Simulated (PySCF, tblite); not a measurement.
# C5H11GaN2: geometry, infrared bands and NMR shifts

Wanted: the infrared bands and NMR shifts of C5H11GaN2 (`C=C(C#N)[CH2][Ga@@H-]([CH3])[NH3+]`), by calculation.

The runs use tblite 0.8.0 and PySCF 2.14.0, with density-fitted response routines of our own; the level of theory stands in each step. All values are computed, except where a source is named. Atoms count from 0, in the outputs and in this text.

### Step 1. The molecule as given

19 atoms, charge 0, multiplicity 1; geometry from: force field or distance geometry start.

Bonds of the start (Å): C0–C1 1.35, C1–C2 1.44, C2–N3 1.16, C1–C4 1.47, C4–Ga5 1.96, Ga5–C6 2.00, Ga5–N7 1.89, C0–H8 1.08, C0–H9 1.09, C4–H10 1.12, C4–H11 1.13, Ga5–H12 1.62, C6–H13 1.11, C6–H14 1.12, C6–H15 1.11, N7–H16 1.06, N7–H17 1.02, N7–H18 1.07.

### Step 2. Geometry optimisation with GFN2-xTB

Job settings and geometry (Å):

```
{"job": {"kind": "relax", "xc": "GFN2-xTB", "basis": "xTB"}, "charge": 0, "multiplicity": 1}
C      2.475900    -1.180700     0.121600
C      1.761900    -0.127100    -0.321700
C      2.211500     1.187600     0.057400
N      2.562800     2.253300     0.353500
C      0.570900    -0.391200    -1.144800
Ga    -1.134800     0.269900    -0.439400
C     -2.117500    -1.249900     0.407700
N     -1.026500     1.715600     0.773600
H      2.207500    -2.204000    -0.109600
H      3.333200    -0.936200     0.741300
H      0.520500    -1.500100    -1.307000
H      0.794900     0.021400    -2.169800
H     -2.078900     0.763800    -1.661400
H     -2.115300    -2.068800    -0.339500
H     -1.592900    -1.623700     1.320900
H     -3.129100    -0.930700     0.722900
H     -1.003700     2.623000     0.227400
H     -0.286500     1.634500     1.468800
H     -1.963600     1.752700     1.290700
```

Started as:

```console
$ OMP_NUM_THREADS=1 python probes_run.py task.json out
```

The driver reads the jobs from task.json and runs them one after another.

The program printed:

```text
step      E/eV     max force
  0    -631.96681    2.801
  1    -632.25011    2.872
  2    -632.24729    5.343
  3    -632.47800    0.709
  4    -632.53903    0.864
  5    -632.60566    1.084
  6    -632.64426    0.513
  7    -632.67529    0.379
  8    -632.70505    0.514
  9    -632.72867    0.360
 10    -632.74790    0.311
 11    -632.76331    0.331
 12    -632.77706    0.292
 13    -632.78731    0.257
 14    -632.79519    0.247
 15    -632.80264    0.210
 16    -632.81045    0.225
 17    -632.81844    0.278
 18    -632.82522    0.199
 19    -632.82963    0.131
 20    -632.83290    0.135
 21    -632.83693    0.212
 22    -632.84242    0.259
 23    -632.84878    0.263
 24    -632.85473    0.197
 25    -632.85942    0.190
 26    -632.86307    0.188
 27    -632.86669    0.167
 28    -632.87006    0.167
 29    -632.87299    0.146
 30    -632.87596    0.154
 31    -632.87907    0.146
 32    -632.88174    0.172
 33    -632.88382    0.144
 34    -632.88562    0.108
 35    -632.88746    0.128
 36    -632.88926    0.100
 37    -632.89070    0.108
 38    -632.89185    0.083
 39    -632.89310    0.111
 40    -632.89460    0.103
 41    -632.89587    0.076
 42    -632.89680    0.063
 43    -632.89765    0.079
 44    -632.89879    0.094
 45    -632.90016    0.086
 46    -632.90129    0.062
 47    -632.90199    0.060
 48    -632.90249    0.058
 49    -632.90300    0.056
 50    -632.90355    0.055
 51    -632.90410    0.060
 52    -632.90472    0.070
 53    -632.90560    0.080
 54    -632.90684    0.122
 55    -632.90837    0.138
 56    -632.90994    0.113
 57    -632.91132    0.089
 58    -632.91240    0.075
 59    -632.91325    0.096
 60    -632.91397    0.095
 61    -632.91467    0.072
 62    -632.91546    0.082
 63    -632.91634    0.094
 64    -632.91733    0.130
 65    -632.91857    0.141
 66    -632.92010    0.111
 67    -632.92166    0.100
 68    -632.92282    0.108
 69    -632.92392    0.119
 70    -632.92496    0.077
 71    -632.92625    0.070
 72    -632.92675    0.055
 73    -632.92729    0.055
 74    -632.92772    0.061
 75    -632.92826    0.058
 76    -632.92902    0.092
 77    -632.93000    0.114
 78    -632.93122    0.107
 79    -632.93270    0.114
 80    -632.93421    0.109
 81    -632.93524    0.061
 82    -632.93532    0.107
 83    -632.93595    0.050
 84    -632.93616    0.047
 85    -632.93699    0.042
 86    -632.93744    0.056
 87    -632.93828    0.070
 88    -632.93910    0.085
 89    -632.94030    0.101
 90    -632.94132    0.078
 91    -632.94212    0.057
 92    -632.94257    0.050
 93    -632.94288    0.053
 94    -632.94316    0.062
 95    -632.94355    0.056
 96    -632.94415    0.062
 97    -632.94496    0.055
 98    -632.94544    0.053
 99    -632.94583    0.055
100    -632.94616    0.043
101    -632.94650    0.043
102    -632.94681    0.043
103    -632.94706    0.046
104    -632.94728    0.042
105    -632.94754    0.045
106    -632.94792    0.052
107    -632.94843    0.091
108    -632.94879    0.038
109    -632.94896    0.068
110    -632.94904    0.035
111    -632.94911    0.034
112    -632.94921    0.035
113    -632.94936    0.019
114    -632.94950    0.022
115    -632.94966    0.039
116    -632.94983    0.036
117    -632.95002    0.028
118    -632.95020    0.024
119    -632.95035    0.024
120    -632.95045    0.019
121    -632.95053    0.018
122    -632.95060    0.018
123    -632.95069    0.022
124    -632.95082    0.028
125    -632.95098    0.030
126    -632.95112    0.023
127    -632.95121    0.017
128    -632.95126    0.020
129    -632.95131    0.017
130    -632.95135    0.016
131    -632.95140    0.016
132    -632.95148    0.024
133    -632.95161    0.032
134    -632.95181    0.034
135    -632.95207    0.034
136    -632.95228    0.036
137    -632.95243    0.032
138    -632.95255    0.027
139    -632.95267    0.028
140    -632.95281    0.029
141    -632.95297    0.026
142    -632.95315    0.026
143    -632.95340    0.033
144    -632.95381    0.050
145    -632.95448    0.067
146    -632.95522    0.128
147    -632.95534    0.393
148    -632.95628    0.196
149    -632.95820    0.181
150    -632.95956    0.113
151    -632.96125    0.266
152    -632.96272    0.104
153    -632.96368    0.150
154    -632.96500    0.132
155    -632.96660    0.110
156    -632.96845    0.157
157    -632.97053    0.177
158    -632.97085    0.242
159    -632.97329    0.244
160    -632.97582    0.258
161    -632.97833    0.148
162    -632.98022    0.246
163    -632.98255    0.159
164    -632.98463    0.094
165    -632.98495    0.282
166    -632.98642    0.101
167    -632.98681    0.043
168    -632.98723    0.056
169    -632.98753    0.053
170    -632.98781    0.046
171    -632.98804    0.064
172    -632.98831    0.050
173    -632.98861    0.045
174    -632.98891    0.045
175    -632.98921    0.060
176    -632.98955    0.055
177    -632.98992    0.064
178    -632.99030    0.061
179    -632.99069    0.057
180    -632.99109    0.046
181    -632.99139    0.039
182    -632.99165    0.035
183    -632.99188    0.049
184    -632.99208    0.047
185    -632.99225    0.042
186    -632.99241    0.072
187    -632.99260    0.082
188    -632.99285    0.088
189    -632.99312    0.079
190    -632.99334    0.057
191    -632.99353    0.040
192    -632.99373    0.049
193    -632.99397    0.051
194    -632.99420    0.037
195    -632.99436    0.028
196    -632.99448    0.019
197    -632.99457    0.017
198    -632.99463    0.017
199    -632.99468    0.018
200    -632.99471    0.013
201    -632.99474    0.012
202    -632.99476    0.010
```

Relaxation path: (not every step is listed) (the energy doesn't fall at every step)

```csv
step,energy from step 0 (eV),largest force (eV/Å)
0,0.0000,2.8006
1,-0.2833,2.8715
2,-0.2805,5.3427
3,-0.5112,0.7091
4,-0.5722,0.8644
5,-0.6388,1.0837
6,-0.6775,0.5130
7,-0.7085,0.3788
8,-0.7382,0.5143
26,-0.8963,0.1882
44,-0.9320,0.0944
62,-0.9487,0.0817
80,-0.9674,0.1085
98,-0.9786,0.0532
116,-0.9830,0.0359
134,-0.9850,0.0340
152,-0.9959,0.1036
170,-1.0210,0.0456
188,-1.0260,0.0879
197,-1.0278,0.0170
198,-1.0278,0.0169
199,-1.0279,0.0183
200,-1.0279,0.0127
201,-1.0279,0.0117
202,-1.0280,0.0098
```

Distances of close pairs at the start and the end, largest changes first:

```csv
bond,before (Å),after (Å),change (Å)
Ga5–N7,1.890,2.181,+0.290
C4–Ga5,1.961,2.074,+0.114
N7–H18,1.071,1.018,-0.052
Ga5–H12,1.621,1.572,-0.049
N7–H16,1.059,1.019,-0.041
C4–H11,1.127,1.099,-0.029
C1–C2,1.440,1.412,-0.028
C4–H10,1.122,1.094,-0.027
```

The final coordinates are the input of the step that follows.

### Step 3. Infrared spectrum with GFN2-xTB

Job settings and geometry (Å):

```
{"job": {"kind": "ir", "xc": "GFN2-xTB", "basis": "xTB"}, "charge": 0, "multiplicity": 1}
C      2.375532    -1.567376    -0.080297
C      1.670456    -0.446118    -0.257451
C      1.633323     0.550411     0.741899
N      1.495643     1.405373     1.499538
C      0.773612    -0.122217    -1.400311
Ga    -1.163724     0.032825    -0.675149
C     -1.727350    -1.122321     0.879930
N     -1.166808     2.005040     0.255210
H      2.381609    -2.342276    -0.828455
H      2.953403    -1.740949     0.812237
H      0.889600    -0.874302    -2.186812
H      1.052822     0.849698    -1.829459
H     -2.190553     0.449064    -1.790838
H     -1.777553    -2.182786     0.617472
H     -1.005013    -1.032446     1.698600
H     -2.709876    -0.848433     1.275972
H     -1.024793     2.756108    -0.418178
H     -0.417419     2.063214     0.951170
H     -2.052714     2.176742     0.727461
```

The program printed:

```text
mode    cm-1     km/mol
  1      38.2      7.04
  2      63.2      0.65
  3      87.5      6.87
  4      96.9      0.89
  5     114.1      3.24
  6     137.0      0.51
  7     151.0      1.85
  8     168.4     15.93
  9     195.4      5.27
 10     264.5      3.98
 11     279.0     26.00
 12     327.5     11.73
 13     404.4     17.42
 14     421.1     32.85
 15     446.9     17.12
 16     503.4    130.31
 17     524.1     68.27
 18     551.8     16.85
 19     577.6    136.93
 20     606.9     10.61
 21     614.0     80.77
 22     651.1    230.48
 23     675.5    280.55
 24     704.7     18.66
 25     824.1     10.91
 26     862.0     31.64
 27     955.5     15.32
 28    1064.6      4.90
 29    1098.9     84.13
 30    1239.5    278.83
 31    1260.8     29.66
 32    1305.7      3.38
 33    1397.2      6.89
 34    1439.7      4.93
 35    1458.2      3.22
 36    1469.7      2.60
 37    1478.5     39.45
 38    1486.1     28.79
 39    1610.3    519.52
 40    1646.4     90.62
 41    2345.9    200.60
 42    2874.5     44.62
 43    2919.2     33.37
 44    2931.6     23.88
 45    2934.4     67.44
 46    2946.6     19.13
 47    3098.7      9.38
 48    3129.0     29.18
 49    3253.4     69.44
 50    3362.2     27.18
 51    3370.8      8.31
```

Which atoms move in the most intense modes:

```csv
cm⁻¹,km/mol,atoms
503,130.3,"H12 53 %, H15 11 %"
578,136.9,"H12 45 %, H17 16 %"
651,230.5,"H13 17 %, H12 15 %, H15 13 %, H11 12 %"
676,280.6,"H12 29 %, H14 28 %, H15 18 %, C6 14 %"
1240,278.8,"H17 33 %, H18 26 %, H16 25 %, N7 15 %"
1610,519.5,H12 96 %
1646,90.6,"C1 52 %, C0 39 %"
2346,200.6,"C2 60 %, N3 39 %"
```

### Step 4. NMR shieldings: PBE0/pcSseg-1

The job, as its differences from that of step 3:

```diff
@@ -1,2 +1,2 @@
-{"job": {"kind": "ir", "xc": "GFN2-xTB", "basis": "xTB"}, "charge": 0, "multiplicity": 1}
+{"job": {"kind": "nmr", "xc": "PBE0", "basis": "pcSseg-1"}, "charge": 0, "multiplicity": 1}
 C      2.375532    -1.567376    -0.080297
```

Level: GIAO PBE0/pcSseg-1 NMR shielding, non-relativistic, gas phase.

The program printed:

```text
coarse grid: 70752 points
cycle   1  E = -2230.5076994417  dE =  1.082e-01  |g| = 1.059e+00  |ddm| = 4.002e+00
cycle   2  E = -2230.3903326384  dE =  1.174e-01  |g| = 1.327e+00  |ddm| = 1.347e+00
cycle   3  E = -2230.6193540069  dE = -2.290e-01  |g| = 3.051e-01  |ddm| = 9.087e-01
cycle   4  E = -2230.6376640556  dE = -1.831e-02  |g| = 1.047e-01  |ddm| = 2.599e-01
cycle   5  E = -2230.6397630975  dE = -2.099e-03  |g| = 1.331e-02  |ddm| = 7.930e-02
cycle   6  E = -2230.6398003083  dE = -3.721e-05  |g| = 5.055e-03  |ddm| = 1.840e-02
cycle   7  E = -2230.6398061695  dE = -5.861e-06  |g| = 1.980e-03  |ddm| = 6.054e-03
final grid: 150408 points
cycle   8  E = -2230.6398297868  dE =  2.109e-06  |g| = 3.498e-03  |ddm| = 5.413e-03
cycle   9  E = -2230.6398219216  dE =  7.865e-06  |g| = 6.432e-03  |ddm| = 8.534e-03
cycle  10  E = -2230.6398330503  dE = -1.113e-05  |g| = 1.476e-04  |ddm| = 5.620e-03
cycle  11  E = -2230.6398330552  dE = -4.857e-09  |g| = 5.286e-05  |ddm| = 1.697e-04
cycle  12  E = -2230.6398330557  dE = -5.443e-10  |g| = 1.556e-05  |ddm| = 4.447e-05
converged SCF energy = -2230.6398330557

GIAO shielding tensors (ppm)
atom      isotropic    diamagn.    paramagn.     s11        s22        s33       span
  0 C       59.960     249.561    -189.601    -55.379     77.980    157.280    212.659
  1 C       53.270     262.590    -209.320    -68.139     72.430    155.518    223.657
  2 C       54.236     264.399    -210.162    -70.347    -52.220    285.276    355.623
  3 N      -30.798     342.490    -373.288   -166.776   -153.521    227.902    394.678
  4 C      155.846     250.706     -94.861    134.799    152.786    179.951     45.152
  5 Ga    1432.696    2638.249   -1205.553   1367.481   1383.172   1547.435    179.954
  6 C      196.895     253.420     -56.525    189.418    195.425    205.842     16.423
  7 N      231.087     319.554     -88.467    222.898    230.824    239.539     16.641
  8 H       26.001      30.542      -4.541     22.206     25.109     30.687      8.482
  9 H       26.013      29.319      -3.306     21.530     25.202     31.308      9.777
 10 H       29.700      32.614      -2.914     25.827     28.063     35.208      9.381
 11 H       29.804      31.433      -1.629     26.565     27.747     35.101      8.536
 12 H       26.903      29.431      -2.528     20.505     22.256     37.947     17.442
 13 H       31.938      31.143       0.795     26.782     28.436     40.597     13.814
 14 H       31.542      33.875      -2.334     26.168     30.299     38.158     11.989
 15 H       31.862      30.687       1.175     26.903     28.621     40.062     13.159
 16 H       29.787      30.888      -1.101     23.905     25.317     40.137     16.231
 17 H       27.203      33.927      -6.725     18.560     23.958     39.089     20.529
 18 H       30.007      30.517      -0.510     23.399     26.290     40.332     16.934
```

It took 83 s on 1 thread of Arm Neoverse V1, shared host; peak memory 1 GiB.

The references, computed at this level on geometries of the same kind, shield at (ppm): ¹H TMS 31.72, ¹³C TMS 186.9, ¹⁵N NH3 267.7. Their shielding less the atom's gives the shift. The references are single molecules in the gas phase, so shifts against H2O, NH3, PH3, H3PO4 or CFCl3 are not on the usual liquid scales and can be off by tens of ppm. Atoms listed in one row are averaged.

```csv
atoms,environment,σ (ppm),δ (ppm)
C1,fully substituted alkene carbon,53.3,133.7
C2,nitrile carbon,54.2,132.7
C0,terminal =CH2 carbon,60.0,127.0
C4,allylic sp3 CH2 bonded to Ga,155.8,31.1
C6,methyl carbon bonded to Ga,196.9,-10.0
H8,hydrogen on a terminal =CH2 carbon,26.00,5.72
H9,hydrogen on a terminal =CH2 carbon,26.01,5.70
H12,"hydrogen on a Ga bonded to 2 C, N",26.90,4.81
"H16, H17, H18",hydrogen on a donor nitrogen of a Lewis adduct,29.00,2.72
H10,hydrogen on an allylic sp3 CH2 bonded to Ga,29.70,2.02
H11,hydrogen on an allylic sp3 CH2 bonded to Ga,29.80,1.91
"H13, H14, H15",hydrogen on a methyl carbon bonded to Ga,31.78,-0.06
N3,nitrile nitrogen,-30.8,298.5
N7,donor nitrogen of a Lewis adduct,231.1,36.6
Ga5,"Ga bonded to 2 C, N, H",1433,–
```

Charges from the same density, by scheme (e):

```csv
atoms,Mulliken,IAO,Hirshfeld,ESP fit
C0,-0.02,-0.31,-0.09,-0.55
C1,-0.37,-0.01,0.01,0.12
C2,0.21,0.17,0.10,0.42
N3,-0.34,-0.29,-0.21,-0.51
C4,-0.45,-0.54,-0.19,-0.58
Ga5,0.76,0.58,0.34,0.72
C6,-0.68,-0.72,-0.26,-0.67
N7,-0.50,-0.59,-0.18,-0.52
```

Mayer bond orders: C0–C1 1.88, C1–C2 1.02, C2–N3 2.90, C1–C4 1.05, C4–Ga5 0.71, Ga5–C6 0.90, Ga5–N7 0.31.

### Step 5. What came out

| quantity | value |
| --- | --- |
| strongest single infrared mode (GFN2-xTB) | 1610 cm⁻¹, 520 km/mol |
| zero-point energy (GFN2-xTB) | 89.2 kcal/mol |
| ¹³C shifts against TMS (PBE0/pcSseg-1) | 133.7, 132.7, 127.0, 31.1, -10.0 ppm |
| ¹H shifts against TMS (PBE0/pcSseg-1, means over atoms taken as alike) | 5.72, 5.70, 4.81, 2.72, 2.02, 1.91, -0.06 ppm |
| ¹⁵N shifts against NH3 (PBE0/pcSseg-1) | 298.5, 36.6 ppm |
| shieldings of Ga (PBE0/pcSseg-1) | Ga5 1432.7 ppm |

What this shows: The optimisation took 202 steps and gained 1.028 eV; among the close pairs (by a distance rule), Ga5–N7 changed most, from 1.890 to 2.181 Å. All 51 modes are real, so the xTB geometry is a minimum. The strongest single mode, at 1610 cm⁻¹, moves mainly H12. Unscaled tight-binding wavenumbers are off by several per cent, some by more. Its intensities can rank the bands wrongly. The most deshielded carbon is C1 (fully substituted alkene carbon), at 133.7 ppm: as expected for a trigonal carbon in a double bond. At PBE0/pcSseg-1: The largest span, 395 ppm, is at N3, where the paramagnetic term is -373 ppm. Spin-orbit coupling is left out, which matters for shieldings and couplings at and beside the heavy atoms.
